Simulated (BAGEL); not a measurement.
# C8H9F5O2 (SMILES C=C(C)CCOC(=O)C(F)(F)C(F)(F)F): levels of theory compared

Aim: a comparison of 5 runs (HF/STO-3G, HF/def2-SVP, B3LYP/6-31G*, PBE0/def2-SVP, RI-MP2/pcseg-1) of C8H9F5O2. 

Program for the calculation: BAGEL 1.2.2.

5 further runs of the same task are left out: 4 that didn't finish, 1 set aside as unsound or not needed.

### 1 The molecule

C8H9F5O2: 24 atoms, total charge 0, spin state singlet. As SMILES, `C=C(C)CCOC(=O)C(F)(F)C(F)(F)F`. The shape is that of a GFN2-xTB optimisation. This is one conformer, not always the lowest.

Some bond lengths: C1–C2 1.323 Å, C2–C3 1.500 Å, C2–C4 1.506 Å, C4–C5 1.519 Å, C5–O6 1.441 Å, O6–C7 1.308 Å, C7–O8 1.193 Å, C7–C9 1.562 Å, C9–F10 1.345 Å, C9–F11 1.350 Å, C9–C12 1.551 Å, C12–F13 1.327 Å, C12–F14 1.335 Å, C12–F15 1.331 Å, C1–H16 1.076 Å, C1–H17 1.075 Å. Some angles: C1–C2–C3 122.0°, C1–C2–C4 124.6°, C3–C2–C4 113.3°, C2–C4–C5 114.9°, C4–C5–O6 107.3°, C5–O6–C7 116.8°, O6–C7–O8 128.3°, O6–C7–C9 109.1°, O8–C7–C9 122.5°, C7–C9–F10 110.8°.

### 2 The energy at HF/STO-3G (run 1)

The input, input.json:

```json
{ "bagel": [

{
  "title": "molecule",
  "basis": "sto-3g",
  "df_basis": "cc-pv5z-jkfit",
  "angstrom": false,
  "geometry": [
    { "atom": "C", "xyz": [ -5.73749197, -2.47493651,  0.46411674 ] },
    { "atom": "C", "xyz": [ -5.09468273, -0.08396053,  0.12296448 ] },
    { "atom": "C", "xyz": [ -7.01662869,  1.99802633,  0.08055902 ] },
    { "atom": "C", "xyz": [ -2.42756108,  0.83582586, -0.25721062 ] },
    { "atom": "C", "xyz": [ -0.42942136, -1.22556298, -0.27246071 ] },
    { "atom": "O", "xyz": [  1.97769288, -0.01581701, -0.67361177 ] },
    { "atom": "C", "xyz": [  3.95143622, -1.49118288, -0.85513887 ] },
    { "atom": "O", "xyz": [  4.03265665, -3.74012705, -0.72132736 ] },
    { "atom": "C", "xyz": [  6.36790461,  0.16593685, -1.21662458 ] },
    { "atom": "F", "xyz": [  8.20464281, -1.15789189, -2.37291020 ] },
    { "atom": "F", "xyz": [  5.88507958,  2.20799380, -2.66751850 ] },
    { "atom": "C", "xyz": [  7.34789768,  1.08029973,  1.39083843 ] },
    { "atom": "F", "xyz": [  9.36312052,  2.55952065,  1.18638896 ] },
    { "atom": "F", "xyz": [  5.55530348,  2.38462650,  2.59500971 ] },
    { "atom": "F", "xyz": [  7.96319251, -0.87649277,  2.84734484 ] },
    { "atom": "H", "xyz": [ -7.68383429, -3.00581727,  0.72523909 ] },
    { "atom": "H", "xyz": [ -4.39480377, -3.99856599,  0.50009712 ] },
    { "atom": "H", "xyz": [ -6.96944223,  2.97894537, -1.72824903 ] },
    { "atom": "H", "xyz": [ -6.60782424,  3.37975628,  1.54993447 ] },
    { "atom": "H", "xyz": [ -8.90741306,  1.25893554,  0.37873891 ] },
    { "atom": "H", "xyz": [ -1.96231051,  2.18531709,  1.23667457 ] },
    { "atom": "H", "xyz": [ -2.32126398,  1.86215502, -2.04729149 ] },
    { "atom": "H", "xyz": [ -0.74073485, -2.58949171, -1.79423826 ] },
    { "atom": "H", "xyz": [ -0.35553307, -2.23747353,  1.52865615 ] }
  ]
},
{ "title": "hf", "df": false },
{ "title": "print", "file": "orbitals.molden", "orbitals": true }

]}
```

Launch:

```console
$ BAGEL_NUM_THREADS=1 BAGEL input.json > input.out
```

The program printed:

```text
* using 1 threads per process

  ===============================================================
  ===============================================================

  *** Geometry ***

  { "atom" : "C", "xyz" : [     -5.737492,     -2.474937,      0.464117 ] },
  { "atom" : "C", "xyz" : [     -5.094683,     -0.083961,      0.122964 ] },
  { "atom" : "C", "xyz" : [     -7.016629,      1.998026,      0.080559 ] },
  { "atom" : "C", "xyz" : [     -2.427561,      0.835826,     -0.257211 ] },
  { "atom" : "C", "xyz" : [     -0.429421,     -1.225563,     -0.272461 ] },
  { "atom" : "O", "xyz" : [      1.977693,     -0.015817,     -0.673612 ] },
[... 16 lines of this table left out ...]
  { "atom" : "H", "xyz" : [     -0.740735,     -2.589492,     -1.794238 ] },
  { "atom" : "H", "xyz" : [     -0.355533,     -2.237474,      1.528656 ] },

  Number of auxiliary basis functions:     2937

  Since a DF basis is specified, we compute 2- and 3-index integrals:
    o Being stored without compression. Storage requirement is 0.166 GB

  Number of basis functions:       84
  Number of electrons      :      118

    * METHOD: MOLECULE                            51.11

  *** RHF ***

  === Nuclear Repulsion ===
  1111.6757027713

      * DIIS with orbital gradients will be used.

  === RHF iteration (sto-3g) ===
      0       -941.11406187          0.02064078           2.65
      1       -942.19267899          0.00643086           2.68
      2       -942.30348439          0.00341398           2.49
      3       -942.32843328          0.00058059           2.38
      4       -942.32974321          0.00022351           2.23
      5       -942.32997267          0.00007585           2.44
[... 9 lines of this table left out ...]
     15       -942.33000317          0.00000001           1.12
     16       -942.33000317          0.00000000           1.04
    * SCF iteration converged.

    * Permanent dipole moment:
           (    0.942060,    -0.239127,    -0.015438) a.u.

    * METHOD: HF                                  32.72

    * METHOD: PRINT                                0.01

  ===============================================================
```

Wall time 84 s (1 thread of Intel Xeon Platinum 8259CL at 2.50GHz (Skylake/Cascade Lake), shared host); peak memory 0.33 GiB.

### 3 The energy at HF/def2-SVP (density fitting with cc-pv5z-jkfit) (run 2)

The input, calc.json:

```json
{ "bagel": [

{
  "title": "molecule",
  "basis": "svp",
  "df_basis": "cc-pv5z-jkfit",
  "geometry": [
    { "atom": "C", "xyz": [    -5.73749197,    -2.47493651,     0.46411674 ] },
    { "atom": "C", "xyz": [    -5.09468273,    -0.08396053,     0.12296448 ] },
    { "atom": "C", "xyz": [    -7.01662869,     1.99802633,     0.08055902 ] },
    { "atom": "C", "xyz": [    -2.42756108,     0.83582586,    -0.25721062 ] },
    { "atom": "C", "xyz": [    -0.42942136,    -1.22556298,    -0.27246071 ] },
    { "atom": "O", "xyz": [     1.97769288,    -0.01581701,    -0.67361177 ] },
    { "atom": "C", "xyz": [     3.95143622,    -1.49118288,    -0.85513887 ] },
    { "atom": "O", "xyz": [     4.03265665,    -3.74012705,    -0.72132736 ] },
    { "atom": "C", "xyz": [     6.36790461,     0.16593685,    -1.21662458 ] },
    { "atom": "F", "xyz": [     8.20464281,    -1.15789189,    -2.37291020 ] },
    { "atom": "F", "xyz": [     5.88507958,     2.20799380,    -2.66751850 ] },
    { "atom": "C", "xyz": [     7.34789768,     1.08029973,     1.39083843 ] },
    { "atom": "F", "xyz": [     9.36312052,     2.55952065,     1.18638896 ] },
    { "atom": "F", "xyz": [     5.55530348,     2.38462650,     2.59500971 ] },
    { "atom": "F", "xyz": [     7.96319251,    -0.87649277,     2.84734484 ] },
    { "atom": "H", "xyz": [    -7.68383429,    -3.00581727,     0.72523909 ] },
    { "atom": "H", "xyz": [    -4.39480377,    -3.99856599,     0.50009712 ] },
    { "atom": "H", "xyz": [    -6.96944223,     2.97894537,    -1.72824903 ] },
    { "atom": "H", "xyz": [    -6.60782424,     3.37975628,     1.54993447 ] },
    { "atom": "H", "xyz": [    -8.90741306,     1.25893554,     0.37873891 ] },
    { "atom": "H", "xyz": [    -1.96231051,     2.18531709,     1.23667457 ] },
    { "atom": "H", "xyz": [    -2.32126398,     1.86215502,    -2.04729149 ] },
    { "atom": "H", "xyz": [    -0.74073485,    -2.58949171,    -1.79423826 ] },
    { "atom": "H", "xyz": [    -0.35553307,    -2.23747353,     1.52865615 ] }
  ]
},

{ "title": "hf" },

{ "title": "print", "file": "orbitals.molden", "orbitals": true }

]}
```

Launch:

```console
$ BAGEL_NUM_THREADS=1 BAGEL calc.json > calc.out
```

The program printed:

```text
* using 1 threads per process

  ===============================================================
  ===============================================================

  *** Geometry ***

  { "atom" : "C", "xyz" : [     -5.737492,     -2.474937,      0.464117 ] },
  { "atom" : "C", "xyz" : [     -5.094683,     -0.083961,      0.122964 ] },
  { "atom" : "C", "xyz" : [     -7.016629,      1.998026,      0.080559 ] },
  { "atom" : "C", "xyz" : [     -2.427561,      0.835826,     -0.257211 ] },
  { "atom" : "C", "xyz" : [     -0.429421,     -1.225563,     -0.272461 ] },
  { "atom" : "O", "xyz" : [      1.977693,     -0.015817,     -0.673612 ] },
[... 16 lines of this table left out ...]
  { "atom" : "H", "xyz" : [     -0.740735,     -2.589492,     -1.794238 ] },
  { "atom" : "H", "xyz" : [     -0.355533,     -2.237474,      1.528656 ] },

  Number of auxiliary basis functions:     2937

  Since a DF basis is specified, we compute 2- and 3-index integrals:
    o Being stored without compression. Storage requirement is 1.528 GB

  Number of basis functions:      255
  Number of electrons      :      118

    * METHOD: MOLECULE                            49.28

  *** RHF ***

  === Nuclear Repulsion ===
  1111.6757027713

      * DIIS with orbital gradients will be used.

  === RHF iteration (svp) ===
      0       -953.62654846          0.01218221          11.27
      1       -954.05962078          0.00865517          11.26
      2       -954.34040762          0.00115041          11.63
      3       -954.34719196          0.00053343          11.28
      4       -954.34857816          0.00011250          11.65
      5       -954.34868140          0.00005003          11.37
[... 9 lines of this table left out ...]
     15       -954.34871567          0.00000001          12.69
     16       -954.34871567          0.00000001          11.87
    * SCF iteration converged.

    * Permanent dipole moment:
           (    1.433896,    -0.400083,    -0.043948) a.u.

    * METHOD: HF                                 214.66

    * METHOD: PRINT                                0.11

  ===============================================================
```

It took 4.4 min on 1 thread of Intel Xeon Platinum 8259CL at 2.50GHz (Skylake/Cascade Lake), shared host; peak memory 3.9 GiB.

Runs 3 to 4 aren't shown in full; the table further down has their settings and results.

### 4 A single-point energy at RI-MP2/pcseg-1 (density fitting with cc-pv5z-jkfit) (run 5)

The input, input.json:

```json
{ "bagel": [

{
  "title": "molecule",
  "basis": "pcseg-1.json",
  "df_basis": "cc-pv5z-jkfit",
  "angstrom": true,
  "geometry": [
    { "atom": "C", "xyz": [   -3.036150,   -1.309680,    0.245600 ] },
    { "atom": "C", "xyz": [   -2.695990,   -0.044430,    0.065070 ] },
    { "atom": "C", "xyz": [   -3.713040,    1.057310,    0.042630 ] },
    { "atom": "C", "xyz": [   -1.284610,    0.442300,   -0.136110 ] },
    { "atom": "C", "xyz": [   -0.227240,   -0.648540,   -0.144180 ] },
    { "atom": "O", "xyz": [    1.046550,   -0.008370,   -0.356460 ] },
    { "atom": "C", "xyz": [    2.091010,   -0.789100,   -0.452520 ] },
    { "atom": "O", "xyz": [    2.133990,   -1.979190,   -0.381710 ] },
    { "atom": "C", "xyz": [    3.369750,    0.087810,   -0.643810 ] },
    { "atom": "F", "xyz": [    4.341710,   -0.612730,   -1.255690 ] },
    { "atom": "F", "xyz": [    3.114250,    1.168420,   -1.411590 ] },
    { "atom": "C", "xyz": [    3.888340,    0.571670,    0.736000 ] },
    { "atom": "F", "xyz": [    4.954750,    1.354440,    0.627810 ] },
    { "atom": "F", "xyz": [    2.939740,    1.261890,    1.373220 ] },
    { "atom": "F", "xyz": [    4.213940,   -0.463820,    1.506750 ] },
    { "atom": "H", "xyz": [   -4.066110,   -1.590610,    0.383780 ] },
    { "atom": "H", "xyz": [   -2.325630,   -2.115950,    0.264640 ] },
    { "atom": "H", "xyz": [   -3.688070,    1.576390,   -0.914550 ] },
    { "atom": "H", "xyz": [   -3.496710,    1.788490,    0.820190 ] },
    { "atom": "H", "xyz": [   -4.713600,    0.666200,    0.200420 ] },
    { "atom": "H", "xyz": [   -1.038410,    1.156420,    0.654420 ] },
    { "atom": "H", "xyz": [   -1.228360,    0.985410,   -1.083380 ] },
    { "atom": "H", "xyz": [   -0.391980,   -1.370300,   -0.949470 ] },
    { "atom": "H", "xyz": [   -0.188140,   -1.184020,    0.808930 ] }
  ]
},
{
  "title": "hf"
},
{
  "title": "mp2",
  "ncore": 15
}

]}
```

The basis set pcseg-1 is read from a file made from the Basis Set Exchange's data (not shown).

Launch:

```console
$ BAGEL_NUM_THREADS=1 BAGEL input.json > input.out
```

The program printed:

```text
* using 1 threads per process

  ===============================================================
  ===============================================================

  *** Geometry ***

  { "atom" : "C", "xyz" : [     -5.737492,     -2.474937,      0.464117 ] },
  { "atom" : "C", "xyz" : [     -5.094683,     -0.083961,      0.122964 ] },
  { "atom" : "C", "xyz" : [     -7.016629,      1.998026,      0.080559 ] },
[... 20 lines of this table left out ...]
  { "atom" : "H", "xyz" : [     -0.355533,     -2.237474,      1.528656 ] },

  Number of auxiliary basis functions:     2937

  Since a DF basis is specified, we compute 2- and 3-index integrals:
    o Being stored without compression. Storage requirement is 1.528 GB

  Number of basis functions:      255
  Number of electrons      :      118

    * METHOD: MOLECULE                            51.56

  *** RHF ***

  === Nuclear Repulsion ===
  1111.6757023429

      * DIIS with orbital gradients will be used.

  === RHF iteration (pcseg-1.json) ===
      0       -953.99036646          0.01299284          11.69
      1       -954.47096030          0.00956642          12.22
      2       -954.80610916          0.00120662          11.45
[... 13 lines of this table left out ...]
     16       -954.81545555          0.00000001          11.90
    * SCF iteration converged.

    * Permanent dipole moment:
           (    1.493025,    -0.416338,    -0.047793) a.u.

    * METHOD: HF                                 221.54

  *** RHF ***

  === Nuclear Repulsion ===
  1111.6757023429

      * DIIS with orbital gradients will be used.

  === RHF iteration (pcseg-1.json) ===
      0       -954.81545555          0.00000000          12.95
    * SCF iteration converged.

    * Permanent dipole moment:
           (    1.493025,    -0.416338,    -0.047793) a.u.

  === DF-MP2 calculation ===

    * freezing 15 orbitals
    * 3-index integral transformation done
    * assembly done

      MP2 correlation energy:   -2.3448963888     19.71

      MP2 total energy:       -957.1603519407

    * METHOD: MP2                                 45.74

  ===============================================================
```

It took 5.3 min on 1 thread of Intel Xeon Platinum 8259CL at 2.50GHz (Skylake/Cascade Lake), shared host; peak memory 3.9 GiB.

### 5 All runs side by side

```csv
run,level,integral approximation,task,energy (Eh),dipole moment (D),HOMO energy (eV),LUMO energy (eV),wall time
1,HF/STO-3G,none,energy,-942.330003,2.47,-8.53,7.67,84 s
2,HF/def2-SVP (density fitting with cc-pv5z-jkfit),cc-pv5z-jkfit,energy,-954.348716,3.79,-10.11,3.45,4.4 min
3,"B3LYP/6-31G* (density fitting with cc-pv5z-jkfit, spherical functions)",cc-pv5z-jkfit,energy,-959.883926,3.43,-7.11,-0.70,9.9 min
4,PBE0/def2-SVP (density fitting with cc-pv5z-jkfit),cc-pv5z-jkfit,gradient,-958.209212,3.56,–,–,13 min
5,RI-MP2/pcseg-1 (density fitting with cc-pv5z-jkfit),cc-pv5z-jkfit,energy,-957.160352,–,–,–,5.3 min
```

### 6 What came out

| quantity | value |
| --- | --- |
| run 5: total energy | -957.16035 Eh |
| run 5: correlation energy (15 core orbitals frozen) | -2344.9 mEh |

In words: Over runs 1, 2, 3, 4 the dipole moment (its size) runs from 2.47 D (HF/STO-3G) to 3.79 D (HF/def2-SVP). Over runs 1, 2, 3 the HOMO–LUMO gap runs from 6.41 eV (B3LYP/6-31G*) to 16.20 eV (HF/STO-3G). The two ends differ in method and basis. Totals of different functionals can't be ranked against each other. In run 1 the basis is minimal, so the values are rough. All runs together took 34 min, the longest 13 min.
